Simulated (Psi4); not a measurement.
# CrCl2 (SMILES [Cl][Cr][Cl]) at UMP2/def2-SVPD (DKH3, density fitting, density fitting for correlation)

What is the vertical electron affinity of CrCl2 at UMP2/def2-SVPD (DKH3, density fitting, density fitting for correlation)? 

The calculation is run with Psi4 1.11.

6 further runs of the same task are left out: 3 that didn't finish, 3 set aside as unsound or not needed.

**1. The system as given**

The species is CrCl2 (3 atoms), meant as a quintet with charge 0. SMILES: `[Cl][Cr][Cl]`. Geometry: a GFN2-xTB relaxation, a rough one for these elements and not checked as a minimum.

Bond lengths: Cr1–Cl2 2.075 Å, Cr1–Cl3 2.075 Å. Angles: Cl2–Cr1–Cl3 179.9°.

**2. The energy at UMP2/def2-SVPD (DKH3, density fitting, density fitting for correlation)**

cl2cr.xyz

```xyz
3
Cl2Cr
Cr     0.000530     0.000300     0.000020
Cl    -0.015450    -0.019270     2.075180
Cl     0.014920     0.018970    -2.075210
```

job.py

```python
import psi4

psi4.set_memory(1600000000)
psi4.set_num_threads(1)
psi4.core.set_output_file('output.dat', False)

with open('cl2cr.xyz') as f:
    atoms = ''.join(f.readlines()[2:])
m = psi4.geometry('0 5\n' + atoms + '')

psi4.set_options({
    'basis': 'def2-SVPD',
    'reference': 'uhf',
    'scf_type': 'disk_df',
    'freeze_core': True,
    'mp2_type': 'df',
    'relativistic': 'dkh',
    'dkh_order': 3,
})

energy_value = psi4.energy('mp2')
print('E =', round(energy_value, 9))
```

Run with:

```sh
$ python job.py
```

output.dat:

```text
Relativistic analytic gradients are not implemented yet, re-routing to finite differences.

   => Loading Basis Set <=

    Name: DEF2-SVPD
    Role: ORBITAL
    Keyword: BASIS

         ---------------------------------------------------------
                                   SCF
                              UHF Reference
                        1 Threads,   1525 MiB Core
         ---------------------------------------------------------

  ==> Geometry <==

    Molecular point group: cs
    Full point group: Cs

    Geometry (in Angstrom), charge = 0, multiplicity = 5:

       Center              X                  Y                   Z               Mass
    ------------   -----------------  -----------------  -----------------  -----------------
         CR          -0.000524209607     0.000020084341     0.000000000000    51.940506230000
         CL           0.023024189952     2.075200279836     0.000000000000    34.968852682000
         CL          -0.022245562394    -2.075230111837     0.000000000000    34.968852682000

  Running in cs symmetry.

  Rotational constants: A = 677258.45198  B =      0.05596  C =      0.05596 [cm^-1]
  Rotational constants: A = 20303697602.12024  B =   1677.75244  C =   1677.75230 [MHz]
  Nuclear repulsion =  244.911678831244728

  Charge       = 0
  Multiplicity = 5
  Electrons    = 58
  Nalpha       = 31
  Nbeta        = 27

  ==> Algorithm <==

  SCF Algorithm Type is DISK_DF.
  DIIS enabled.
  MOM disabled.
  Fractional occupation disabled.
  Guess Type is SAD.
  Energy threshold   = 1.00e-08
  Density threshold  = 1.00e-08
  Integral threshold = 1.00e-12

  ==> Primary Basis <==

  Basis Set: DEF2-SVPD
    Blend: DEF2-SVPD
    Number of shells: 34
    Number of basis functions: 88
    Number of Cartesian functions: 97
    Spherical Harmonics?: true
    Max angular momentum: 3

   => Loading Basis Set <=

    Name: (DEF2-SVPD AUX)
    Role: JKFIT
    Keyword: DF_BASIS_SCF

   => Loading Basis Set <=

    Name: (DEF2-SVPD AUX)
    Role: DECON
    Keyword: BASIS_RELATIVISTIC

  ==> Integral Setup <==

  ==> DiskDFJK: Density-Fitted J/K Matrices <==

    J tasked:                  Yes
    K tasked:                  Yes
    wK tasked:                  No
    Integrals threads:           1
    Memory [MiB]:             1144
    Algorithm:                Core
    Integral Cache:           NONE
    Schwarz Cutoff:          1E-12
    Fitting Condition:       1E-10

   => Auxiliary Basis Set <=

  Basis Set: (DEF2-SVPD AUX)
    Blend: DEF2-UNIVERSAL-JKFIT
    Number of shells: 134
    Number of basis functions: 520
    Number of Cartesian functions: 687
    Spherical Harmonics?: true
    Max angular momentum: 6

    Computing 3-order Douglas-Kroll-Hess integrals.
    Adding Douglas-Kroll-Hess corrections to the potential integrals.
  Minimum eigenvalue in the overlap matrix is 2.6961547048E-03.
  Reciprocal condition number of the overlap matrix is 5.8624545069E-04.
    Using symmetric orthogonalization.

  ==> Pre-Iterations <==

  SCF Guess: Superposition of Atomic Densities via on-the-fly atomic UHF (no occupation information).

   -------------------------
    Irrep   Nso     Nmo
   -------------------------
     A'        61      61
     A"        27      27
   -------------------------
    Total      88      88
   -------------------------

  ==> Iterations <==

                           Total Energy        Delta E     RMS |[F,P]|

   @DF-UHF iter SAD: -1968.33455140209276   -1.96833e+03   0.00000e+00
   @DF-UHF iter   1: -1969.27201809589542   -9.37467e-01   1.05014e-02 ADIIS/DIIS
   @DF-UHF iter   2: -1969.46104930186107   -1.89031e-01   7.37411e-03 ADIIS/DIIS
   @DF-UHF iter   3: -1969.58436886916775   -1.23320e-01   1.14168e-03 ADIIS/DIIS
   @DF-UHF iter   4: -1969.59307569798239   -8.70683e-03   3.14536e-04 ADIIS/DIIS
   @DF-UHF iter   5: -1969.59370669233931   -6.30994e-04   1.04422e-04 ADIIS/DIIS
   @DF-UHF iter   6: -1969.59378384193610   -7.71496e-05   3.87192e-05 DIIS
   @DF-UHF iter   7: -1969.59379665802703   -1.28161e-05   1.17484e-05 DIIS
   @DF-UHF iter   8: -1969.59379810593464   -1.44791e-06   3.24475e-06 DIIS
   @DF-UHF iter   9: -1969.59379819860942   -9.26748e-08   9.65709e-07 DIIS
   @DF-UHF iter  10: -1969.59379820812956   -9.52014e-09   1.93709e-07 DIIS
   @DF-UHF iter  11: -1969.59379820835829   -2.28738e-10   3.95035e-08 DIIS
   @DF-UHF iter  12: -1969.59379820836807   -9.77707e-12   7.92234e-09 DIIS
  Energy and wave function converged.

  ==> Post-Iterations <==

   @Spin Contamination Metric:   9.395159048E-03
   @S^2 Expected:                6.000000000E+00
   @S^2 Observed:                6.009395159E+00
   @S   Expected:                2.000000000E+00
   @S   Observed:                2.000000000E+00

    Orbital Energies [Eh]
    ---------------------

    Alpha Occupied:

       1Ap  -222.129810     2Ap  -105.154743     3Ap  -105.154697
       4Ap   -26.894002     5Ap   -22.599877     6Ap   -22.596527
       1App  -22.596527     7Ap   -10.608528     8Ap   -10.608523
       9Ap    -8.022366    10Ap    -8.022347     2App   -8.021785
      11Ap    -8.021785     3App   -8.021780    12Ap    -8.021780
      13Ap    -3.718428    14Ap    -2.492134     4App   -2.492134
      15Ap    -2.450735    16Ap    -1.076879    17Ap    -1.059192
       5App   -0.638096    18Ap    -0.638096     6App   -0.570208
      19Ap    -0.570208    20Ap    -0.543599    21Ap    -0.476286
      22Ap    -0.465340     7App   -0.465340     8App   -0.424846
      23Ap    -0.424846

    Alpha Virtual:

      24Ap    -0.015838     9App    0.056524    25Ap     0.056524
      26Ap     0.076899    27Ap     0.079558    28Ap     0.148265
      29Ap     0.179026    10App    0.179059    30Ap     0.179112
      31Ap     0.200674    11App    0.200674    32Ap     0.232125
      12App    0.232125    33Ap     0.250146    34Ap     0.280949
      35Ap     0.294996    13App    0.316122    36Ap     0.316122
      14App    0.332364    37Ap     0.332364    38Ap     0.376787
      15App    0.376787    39Ap     0.461716    40Ap     0.491566
      41Ap     0.525690    16App    0.525690    42Ap     0.574061
      17App    0.728601    43Ap     0.728601    18App    0.893879
      44Ap     0.893879    45Ap     0.989407    46Ap     1.139427
      47Ap     1.142282    48Ap     1.225735    19App    1.225735
      49Ap     1.230186    20App    1.230186    50Ap     1.237257
      21App    1.237257    51Ap     1.259940    22App    1.259941
      52Ap     1.268583    53Ap     1.331693    23App    1.331693
      24App    1.427986    54Ap     1.427986    55Ap     1.481409
      56Ap     1.732614    57Ap     1.779390    25App    3.139396
      58Ap     3.139396    59Ap     3.149336    26App    3.149336
      27App    3.220287    60Ap     3.220288    61Ap     3.425088

    Beta Occupied:

       1Ap  -222.128849     2Ap  -105.154434     3Ap  -105.154387
       4Ap   -26.804583     5Ap   -22.526929     1App  -22.498988
       6Ap   -22.498988     7Ap   -10.608253     8Ap   -10.608248
       9Ap    -8.023761    10Ap    -8.023743    11Ap    -8.020221
       2App   -8.020221    12Ap    -8.020215     3App   -8.020215
      13Ap    -3.419814    14Ap    -2.164736     4App   -2.087824
      15Ap    -2.087824    16Ap    -1.071915    17Ap    -1.054685
      18Ap    -0.529294    19Ap    -0.476188     5App   -0.462855
      20Ap    -0.462855    21Ap    -0.454841     6App   -0.454841

    Beta Virtual:

      22Ap     0.005515     7App    0.061162    23Ap     0.061162
      24Ap     0.077243    25Ap     0.102564    26Ap     0.161634
      27Ap     0.175593     8App    0.175593    28Ap     0.179175
       9App    0.198652    29Ap     0.198652    10App    0.208532
      30Ap     0.208532    31Ap     0.211366    11App    0.211366
      12App    0.251687    32Ap     0.251687    33Ap     0.282407
      34Ap     0.284056    35Ap     0.331092    13App    0.334458
      36Ap     0.334458    14App    0.363666    37Ap     0.363666
      38Ap     0.448773    15App    0.448773    39Ap     0.466449
      40Ap     0.507955    16App    0.534076    41Ap     0.534076
      42Ap     0.596972    43Ap     0.895941    17App    0.895941
      44Ap     0.993780    18App    1.011113    45Ap     1.011113
      46Ap     1.143285    47Ap     1.161419    48Ap     1.230513
      19App    1.230513    49Ap     1.234927    20App    1.234927
      50Ap     1.241968    21App    1.241968    51Ap     1.261469
      22App    1.261469    52Ap     1.274531    53Ap     1.336025
      23App    1.336025    24App    1.451360    54Ap     1.451360
      55Ap     1.482767    56Ap     1.747489    57Ap     1.782256
      58Ap     3.370674    25App    3.370674    26App    3.375035
      59Ap     3.375035    27App    3.378764    60Ap     3.378764
      61Ap     3.536636

    Final Occupation by Irrep:
             Ap   App
    DOCC [    21,    6 ]
    SOCC [     2,    2 ]
    NA   [    23,    8 ]
    NB   [    21,    6 ]

  @DF-UHF Final Energy: -1969.59379820836807

   => Energetics <=

    Nuclear Repulsion Energy =            244.9116788312447284
    One-Electron Energy =               -3203.1898024817314763
    Two-Electron Energy =                 988.6843254421185065
    Total Energy =                      -1969.5937982083680708

  UHF NO Occupations:
  HONO-2 :    7App 1.0000000
  HONO-1 :    8App 1.0000000
  HONO-0 :   23 Ap 1.0000000
  LUNO+0 :   24 Ap 0.0022931
  LUNO+1 :   25 Ap 0.0007370
  LUNO+2 :    9App 0.0007370
  LUNO+3 :   26 Ap 0.0003601

Computation Completed

Properties will be evaluated at   0.000000,   0.000000,   0.000000 [a0]

Properties computed using the SCF density matrix

 Multipole Moments:

 ------------------------------------------------------------------------------------
     Multipole            Electronic (a.u.)      Nuclear  (a.u.)        Total (a.u.)
 ------------------------------------------------------------------------------------

 L = 1.  Multiply by 2.5417464519 to convert [e a0] to [Debye]
 Dipole X            :         -0.0031242            0.0012390           -0.0018853
 Dipole Y            :          0.0001720           -0.0000475            0.0001245
 Dipole Z            :          0.0000000            0.0000000            0.0000000
 Magnitude           :                                                    0.0018894

 ------------------------------------------------------------------------------------

	total time  =          1 seconds =       0.02 minutes

  //>>>>>>>>>>>>>>>>>>>>>>>>>>>>>>>>>>>//
  //               DFMP2               //
  //<<<<<<<<<<<<<<<<<<<<<<<<<<<<<<<<<<<//

   => Loading Basis Set <=

    Name: (DEF2-SVPD AUX)
    Role: RIFIT
    Keyword: DF_BASIS_MP2

	 --------------------------------------------------------
	                          DF-MP2
	      2nd-Order Density-Fitted Moller-Plesset Theory
	              UMP2 Wavefunction,   1 Threads

	 --------------------------------------------------------

	 --------------------------------------------------------
	                 NBF =    88, NAUX =   308
	 --------------------------------------------------------
	   CLASS    FOCC     OCC    AOCC    AVIR     VIR    FVIR
	   ALPHA      19      31      12      57      57       0
	    BETA      19      27       8      61      61       0
	 --------------------------------------------------------

	-----------------------------------------------------------
	 ==================> DF-MP2 Energies <====================
	-----------------------------------------------------------
	 Reference Energy          =   -1969.5937982083680708 [Eh]
	 Singles Energy            =      -0.0000000000000000 [Eh]
	 Same-Spin Energy          =      -0.1168130294693230 [Eh]
	 Opposite-Spin Energy      =      -0.2364824567743727 [Eh]
	 Correlation Energy        =      -0.3532954862436957 [Eh]
	 Total Energy              =   -1969.9470936946117945 [Eh]
	-----------------------------------------------------------
	 ================> DF-SCS-MP2 Energies <==================
	-----------------------------------------------------------
	 SCS Same-Spin Scale       =       0.3333333333333333 [-]
	 SCS Opposite-Spin Scale   =       1.2000000000000000 [-]
	 SCS Same-Spin Energy      =      -0.0389376764897743 [Eh]
	 SCS Opposite-Spin Energy  =      -0.2837789481292472 [Eh]
	 SCS Correlation Energy    =      -0.3227166246190215 [Eh]
	 SCS Total Energy          =   -1969.9165148329871045 [Eh]
	-----------------------------------------------------------

	total time  =          1 seconds =       0.02 minutes
```

On the terminal:

```text
E = -1969.947093695
```

It took 2.5 s on 1 thread of Intel Xeon 6975P-C (Granite Rapids), shared host; peak memory 0.24 GiB.

(Part 1 of 2 ends here.)
